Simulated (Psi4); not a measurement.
# HfH4O4 (SMILES O[Hf](O)(O)O) at CAM-B3LYP/def2-SVP (core potential)

Aim: the vertical ionisation energy of HfH4O4 at CAM-B3LYP/def2-SVP (core potential), from 2 runs. 

Program for the calculation: Psi4 1.11.

5 further runs of the same task are left out: 3 that didn't finish, 2 set aside as unsound or not needed.

## (1) The molecule

The species is HfH4O4 (9 atoms), meant as a singlet with charge 0. SMILES: `O[Hf](O)(O)O`. The coordinates come from a PBE0-D4/def2-TZVP relaxation. This is one conformer, not always the lowest.

Bond lengths: O1–Hf2 1.935 Å, Hf2–O3 1.935 Å, Hf2–O4 1.935 Å, Hf2–O5 1.935 Å, O1–H6 0.951 Å, O3–H7 0.951 Å, O4–H8 0.951 Å, O5–H9 0.951 Å. Angles: O1–Hf2–O3 109.7°, O1–Hf2–O4 109.3°, O1–Hf2–O5 109.3°, O3–Hf2–O4 109.3°, O3–Hf2–O5 109.3°, O4–Hf2–O5 109.7°, Hf2–O1–H6 155.7°, Hf2–O3–H7 155.6°, Hf2–O4–H8 155.7°, Hf2–O5–H9 155.6°.

## (2) Energy and forces at CAM-B3LYP/def2-SVP (core potential)

File h4hfo4.in:

```
memory 2200 MB

molecule m {
  O     -0.465480     0.093230     1.875660
  Hf    -0.000030    -0.000030    -0.000040
  O      1.882280     0.386640    -0.225910
  O     -0.373310    -1.778130    -0.665360
  O     -1.043620     1.298150    -0.984570
  H     -0.650000    -0.255480     2.740830
  H      2.637200     0.928630    -0.427210
  H     -0.213580    -2.562040    -1.179310
  H     -1.773460     1.889040    -1.134080
  symmetry c1
}

set {
  puream true
  e_convergence 1e-09
  d_convergence 1e-08
  scf_type pk
  dft_radial_points 99
  dft_spherical_points 590
}

gradient("cam-b3lyp/def2-SVP")
print_variables()
```

Command:

```bash
$ psi4 -i h4hfo4.in -o h4hfo4.out -n 1
```

h4hfo4.out:

```text
Psi4 1.11 release

gradient() will perform analytic gradient computation.

   => Loading Basis Set <=

    Name: DEF2-SVP
    Role: ORBITAL
    Keyword: BASIS

    !!!  WARNING: ECP capability is in beta. Please check occupations closely.  !!!

         ---------------------------------------------------------
                                   SCF
                              RKS Reference
                        1 Threads,   2098 MiB Core
         ---------------------------------------------------------

  ==> Geometry <==

    Molecular point group: c1
    Full point group: C1

    Geometry (in Angstrom), charge = 0, multiplicity = 1:

       Center              X                  Y                   Z               Mass
    ------------   -----------------  -----------------  -----------------  -----------------
         O           -0.465450492995     0.093258257516     1.875699704976    15.994914619570
         HF          -0.000000492995    -0.000001742484    -0.000000295024   179.946557000000
         O            1.882309507005     0.386668257516    -0.225870295024    15.994914619570
         O           -0.373280492995    -1.778101742484    -0.665320295024    15.994914619570
         O           -1.043590492995     1.298178257516    -0.984530295024    15.994914619570
         H           -0.649970492995    -0.255451742484     2.740869704976     1.007825032230
         H            2.637229507005     0.928658257516    -0.427170295024     1.007825032230
         H           -0.213550492995    -2.562011742484    -1.179270295024     1.007825032230
         H           -1.773430492995     1.889068257516    -1.134040295024     1.007825032230

  Running in c1 symmetry.

  Rotational constants: A =      0.09341  B =      0.09341  C =      0.09232 [cm^-1]
  Rotational constants: A =   2800.48552  B =   2800.40008  C =   2767.62358 [MHz]
  Nuclear repulsion =  209.799067165446104

  Charge       = 0
  Multiplicity = 1
  Electrons    = 48
  Nalpha       = 24
  Nbeta        = 24

  ==> Algorithm <==

  SCF Algorithm Type is PK.
  DIIS enabled.
  MOM disabled.
  Fractional occupation disabled.
  Guess Type is SAD.
  Energy threshold   = 1.00e-09
  Density threshold  = 1.00e-08
  Integral threshold = 1.00e-12

  ==> Primary Basis <==

  Basis Set: DEF2-SVP
    Blend: DEF2-SVP
    Number of shells: 48
    Number of basis functions: 108
    Number of Cartesian functions: 117
    Spherical Harmonics?: true
    Max angular momentum: 3

  Core potential: DEF2-SVP
    Number of shells: 4
    Number of ECP primitives: 10
    Number of ECP core electrons: 60
    Max angular momentum: 3

  ==> DFT Potential <==

   => LibXC <=

    Version 7.1.2

   => Composite Functional: CAM-B3LYP <=

    CAM-B3LYP Hyb-GGA Exchange-Correlation Functional

    Deriv               =              1
    GGA                 =           TRUE
    Meta                =          FALSE

    Exchange Hybrid     =           TRUE
    MP2 Hybrid          =          FALSE

   => Exchange Functionals <=

    0.3500         Becke 88 [omega = 0.3300]
    0.4600   Short-range recipe for B88 functional - erf [omega = 0.3300]

   => Exact (HF) Exchange <=

    0.4600            HF,LR [omega = 0.3300]
    0.1900               HF

   => Correlation Functionals <=

    0.1900   Vosko, Wilk & Nusair (VWN5)
    0.8100   Lee, Yang & Parr

   => LibXC Density Thresholds  <==

    XC_HYB_GGA_XC_CAM_B3LYP:  1.00E-14

   => Molecular Quadrature <=

    Radial Scheme          =       TREUTLER
    Pruning Scheme         =           NONE
    Nuclear Scheme         =       TREUTLER

    Blocking Scheme        =         OCTREE
    BS radius alpha        =              1
    Pruning alpha          =              1
    Radial Points          =             99
    Spherical Points       =            590
    Total Points           =         504300
    Total Blocks           =           3622
    Max Points             =            256
    Max Functions          =            105
    Weights Tolerance      =       1.00E-15

  ==> Integral Setup <==

  Using in-core PK algorithm.
   Calculation information:
      Number of atoms:                   9
      Number of AO shells:              48
      Number of primitives:             87
      Number of atomic orbitals:       117
      Number of basis functions:       108

      Integral cutoff                 1.00e-12
      Number of threads:                 1

  Performing in-core PK
  Using 51976323 doubles for integral storage.
  We computed 574246 shell quartets total.
  Whereas there are 692076 unique shell quartets.

  Computing range-separated integrals for PK
  We computed 574246 wK shell quartets total.
  Whereas there are 692076 wK unique shell quartets.

  ==> DiskJK: Disk-Based J/K Matrices <==

    J tasked:                  Yes
    K tasked:                  Yes
    wK tasked:                 Yes
    Omega:               3.300E-01
    Memory [MiB]:             1037
    Schwarz Cutoff:          1E-12

  Cached 50.0% of DFT collocation blocks in 0.508 [GiB].

  Minimum eigenvalue in the overlap matrix is 8.2240255600E-03.
  Reciprocal condition number of the overlap matrix is 1.9295219925E-03.
    Using symmetric orthogonalization.

  ==> Pre-Iterations <==

  SCF Guess: Superposition of Atomic Densities via on-the-fly atomic UHF (no occupation information).

   -------------------------
    Irrep   Nso     Nmo
   -------------------------
     A        108     108
   -------------------------
    Total     108     108
   -------------------------

  ==> Iterations <==

                        Total Energy        Delta E     RMS |[F,P]|

   @RKS iter SAD:  -349.65774879606857   -3.49658e+02   0.00000e+00
   @RKS iter   1:  -350.52198908301631   -8.64240e-01   1.24397e-02 DIIS/ADIIS
   @RKS iter   2:  -349.77576068800778    7.46228e-01   1.79676e-02 DIIS/ADIIS
   @RKS iter   3:  -351.20517966393692   -1.42942e+00   1.05711e-03 DIIS/ADIIS
   @RKS iter   4:  -351.21114836587071   -5.96870e-03   2.85285e-04 DIIS/ADIIS
   @RKS iter   5:  -351.21159405797101   -4.45692e-04   7.94540e-05 DIIS
   @RKS iter   6:  -351.21161689033738   -2.28324e-05   3.58972e-05 DIIS
   @RKS iter   7:  -351.21162313037280   -6.24004e-06   1.84983e-06 DIIS
   @RKS iter   8:  -351.21162316956321   -3.91904e-08   4.33752e-07 DIIS
   @RKS iter   9:  -351.21162317123714   -1.67392e-09   3.12102e-07 DIIS
   @RKS iter  10:  -351.21162317168432   -4.47187e-10   7.25914e-08 DIIS
   @RKS iter  11:  -351.21162317172048   -3.61524e-11   1.37466e-08 DIIS
   @RKS iter  12:  -351.21162317172417   -3.69482e-12   2.43997e-09 DIIS
  Energy and wave function converged.

  ==> Post-Iterations <==

   Electrons on quadrature grid:
      Ntotal   =   48.0000047086 ; deviation = 4.709e-06

    Orbital Energies [Eh]
    ---------------------

    Doubly Occupied:

       1A    -19.178497     2A    -19.178377     3A    -19.178375
       4A    -19.178371     5A     -2.545634     6A     -1.391470
       7A     -1.391468     8A     -1.391310     9A     -1.015831
      10A     -0.999145    11A     -0.998800    12A     -0.998795
      13A     -0.561088    14A     -0.542238    15A     -0.542234
      16A     -0.542074    17A     -0.409520    18A     -0.408005
      19A     -0.382772    20A     -0.382767    21A     -0.382029
      22A     -0.362177    23A     -0.357645    24A     -0.357642

    Virtual:

      25A      0.033121    26A      0.071445    27A      0.071450
      28A      0.075720    29A      0.096976    30A      0.112824
      31A      0.114607    32A      0.114614    33A      0.129409
      34A      0.188944    35A      0.203423    36A      0.218875
      37A      0.218888    38A      0.257464    39A      0.261309
      40A      0.268652    41A      0.283971    42A      0.286079
      43A      0.286084    44A      0.695728    45A      0.695737
      46A      0.707911    47A      0.717391    48A      0.773632
      49A      0.778985    50A      0.779021    51A      0.910157
      52A      0.911499    53A      0.911514    54A      1.008233
      55A      1.036673    56A      1.036693    57A      1.063216
      58A      1.091253    59A      1.094373    60A      1.094416
      61A      1.145505    62A      1.173934    63A      1.173948
      64A      1.221345    65A      1.226160    66A      1.226175
      67A      1.227594    68A      1.236976    69A      1.340179
      70A      1.378077    71A      1.481835    72A      1.514893
      73A      1.514957    74A      1.593538    75A      1.617766
      76A      1.629460    77A      1.663236    78A      1.663269
      79A      1.936674    80A      1.936693    81A      1.937803
      82A      2.008423    83A      2.374607    84A      2.386578
      85A      2.386587    86A      2.416431    87A      2.732902
      88A      2.741352    89A      2.755682    90A      2.755710
      91A      2.766115    92A      2.774968    93A      2.793832
      94A      2.793862    95A      3.057847    96A      3.082155
      97A      3.112622    98A      3.112661    99A      3.119718
     100A      3.177290   101A      3.177305   102A      3.255077
     103A      3.816035   104A      3.817658   105A      3.817677
     106A      3.889234   107A     71.324215   108A    705.884769

    Final Occupation by Irrep:
              A
    DOCC [    24 ]
    NA   [    24 ]
    NB   [    24 ]

  @RKS Final Energy:  -351.21162317172417

   => Energetics <=

    Nuclear Repulsion Energy =            209.7990671654461039
    One-Electron Energy =                -915.9508956253143879
    Two-Electron Energy =                 385.3995523350562848
    DFT Exchange-Correlation Energy =     -30.4593470469121961
    Empirical Dispersion Energy =           0.0000000000000000
    VV10 Nonlocal Energy =                  0.0000000000000000
    Total Energy =                       -351.2116231717241703

Computation Completed

Properties will be evaluated at   0.000000,   0.000000,   0.000000 [a0]

Properties computed using the SCF density matrix

 Multipole Moments:

 ------------------------------------------------------------------------------------
     Multipole            Electronic (a.u.)      Nuclear  (a.u.)        Total (a.u.)
 ------------------------------------------------------------------------------------

 L = 1.  Multiply by 2.5417464519 to convert [e a0] to [Debye]
 Dipole X            :         -0.0001123            0.0003332            0.0002209
 Dipole Y            :         -0.0003315            0.0005033            0.0001718
 Dipole Z            :         -0.0000744            0.0004079            0.0003334
 Magnitude           :                                                    0.0004353

 ------------------------------------------------------------------------------------

	total time  =         20 seconds =       0.33 minutes

         ------------------------------------------------------------
                                   SCF GRAD
         ------------------------------------------------------------

  ==> Geometry <==

    Molecular point group: c1
    Full point group: C1

    Geometry (in Angstrom), charge = 0, multiplicity = 1:

       Center              X                  Y                   Z               Mass
    ------------   -----------------  -----------------  -----------------  -----------------
         O           -0.465450492995     0.093258257516     1.875699704976    15.994914619570
         HF          -0.000000492995    -0.000001742484    -0.000000295024   179.946557000000
         O            1.882309507005     0.386668257516    -0.225870295024    15.994914619570
         O           -0.373280492995    -1.778101742484    -0.665320295024    15.994914619570
         O           -1.043590492995     1.298178257516    -0.984530295024    15.994914619570
         H           -0.649970492995    -0.255451742484     2.740869704976     1.007825032230
         H            2.637229507005     0.928658257516    -0.427170295024     1.007825032230
         H           -0.213550492995    -2.562011742484    -1.179270295024     1.007825032230
         H           -1.773430492995     1.889068257516    -1.134040295024     1.007825032230

  Nuclear repulsion =  209.799067165446104

  ==> Basis Set <==

  Basis Set: DEF2-SVP
    Blend: DEF2-SVP
    Number of shells: 48
    Number of basis functions: 108
    Number of Cartesian functions: 117
    Spherical Harmonics?: true
    Max angular momentum: 3

  Core potential: DEF2-SVP
    Number of shells: 4
    Number of ECP primitives: 10
    Number of ECP core electrons: 60
    Max angular momentum: 3

  ==> DirectJKGrad: Integral-Direct SCF Gradients <==

    Gradient:                    1
    J tasked:                  Yes
    K tasked:                  Yes
    wK tasked:                 Yes
    Omega:               3.300E-01
    Integrals threads:           1
    Schwarz Cutoff:          1E-12

  ==> DFT Potential <==

   => LibXC <=

    Version 7.1.2

   => Composite Functional: CAM-B3LYP <=

    CAM-B3LYP Hyb-GGA Exchange-Correlation Functional

    Deriv               =              1
    GGA                 =           TRUE
    Meta                =          FALSE

    Exchange Hybrid     =           TRUE
    MP2 Hybrid          =          FALSE

   => Exchange Functionals <=

    0.3500         Becke 88 [omega = 0.3300]
    0.4600   Short-range recipe for B88 functional - erf [omega = 0.3300]

   => Exact (HF) Exchange <=

    0.4600            HF,LR [omega = 0.3300]
    0.1900               HF

   => Correlation Functionals <=

    0.1900   Vosko, Wilk & Nusair (VWN5)
    0.8100   Lee, Yang & Parr

   => LibXC Density Thresholds  <==

    XC_HYB_GGA_XC_CAM_B3LYP:  1.00E-14

   => Molecular Quadrature <=

    Radial Scheme          =       TREUTLER
    Pruning Scheme         =           NONE
    Nuclear Scheme         =       TREUTLER

    Blocking Scheme        =         OCTREE
    BS radius alpha        =              1
    Pruning alpha          =              1
    Radial Points          =             99
    Spherical Points       =            590
    Total Points           =         504300
    Total Blocks           =           3622
    Max Points             =            256
    Max Functions          =            105
    Weights Tolerance      =       1.00E-15

  -Total Gradient:
     Atom            X                  Y                   Z
    ------   -----------------  -----------------  -----------------
       1       -0.000311149091    -0.000336536634     0.001949852616
       2        0.000003660120     0.000004869832     0.000003710759
       3        0.001800162054     0.000837982134    -0.000209268139
       4       -0.000079249773    -0.001722917516    -0.001016133214
       5       -0.001418451784     0.001218617679    -0.000723202042
       6        0.001549815242     0.000938032424    -0.006546284946
       7       -0.006203414410    -0.002512646899     0.001121510074
       8        0.000223799640     0.006097796988     0.002971835224
       9        0.004434785068    -0.004524884434     0.002447917031

	total time  =         11 seconds =       0.18 minutes

  Variable Map:
  ----------------------------------------------------------------------------
  "CURRENT ENERGY"              =>    -351.211623171724
  "CURRENT REFERENCE ENERGY"    =>    -351.211623171724
  "DD SOLVATION ENERGY"         =>       0.000000000000
  "DFT FUNCTIONAL TOTAL ENERGY" =>    -351.211623171724
  "DFT TOTAL ENERGY"            =>    -351.211623171724
  "DFT VV10 ENERGY"             =>       0.000000000000
  "DFT XC ENERGY"               =>     -30.459347046912
  "GRID ELECTRONS ALPHA"        =>      24.000002354314
  "GRID ELECTRONS BETA"         =>      24.000002354314
  "GRID ELECTRONS TOTAL"        =>      48.000004708627
  "NUCLEAR REPULSION ENERGY"    =>     209.799067165446
  "ONE-ELECTRON ENERGY"         =>    -915.950895625314
  "PCM POLARIZATION ENERGY"     =>       0.000000000000
  "PE ENERGY"                   =>       0.000000000000
  "SCF ITERATION ENERGY"        =>    -351.211623171724
  "SCF ITERATIONS"              =>      12.000000000000
  "SCF TOTAL ENERGY"            =>    -351.211623171724
  "TWO-ELECTRON ENERGY"         =>     385.399552335056
  "XC GRID RADIAL POINTS"       =>      99.000000000000
  "XC GRID SPHERICAL POINTS"    =>     590.000000000000
  "XC GRID TOTAL POINTS"        =>  504300.000000000000

  Array Variable Map:
  ----------------------------------------------------------------------------
  "CURRENT DIPOLE"              =>       0.000220917998 ... 0.000333449811 1 by 3
  "CURRENT GRADIENT"            =>      -0.000311149091 ... 0.002447917031 9 by 3
  "DFT TOTAL GRADIENT"          =>      -0.000311149091 ... 0.002447917031 9 by 3
  "SCF DIPOLE"                  =>       0.000220917998 ... 0.000333449811 1 by 3
  "SCF TOTAL ENERGIES"          =>    -349.657748796069 ... -351.211623171724 1 by 13
  "SCF TOTAL GRADIENT"          =>      -0.000311149091 ... 0.002447917031 9 by 3

    Psi4 run time: 0:00:30.48
```

Run time: 32 s. Hardware: 1 thread of AMD EPYC 9R45 (Zen 5), shared host; peak memory 1.2 GiB.

[end of part 1 of 2]
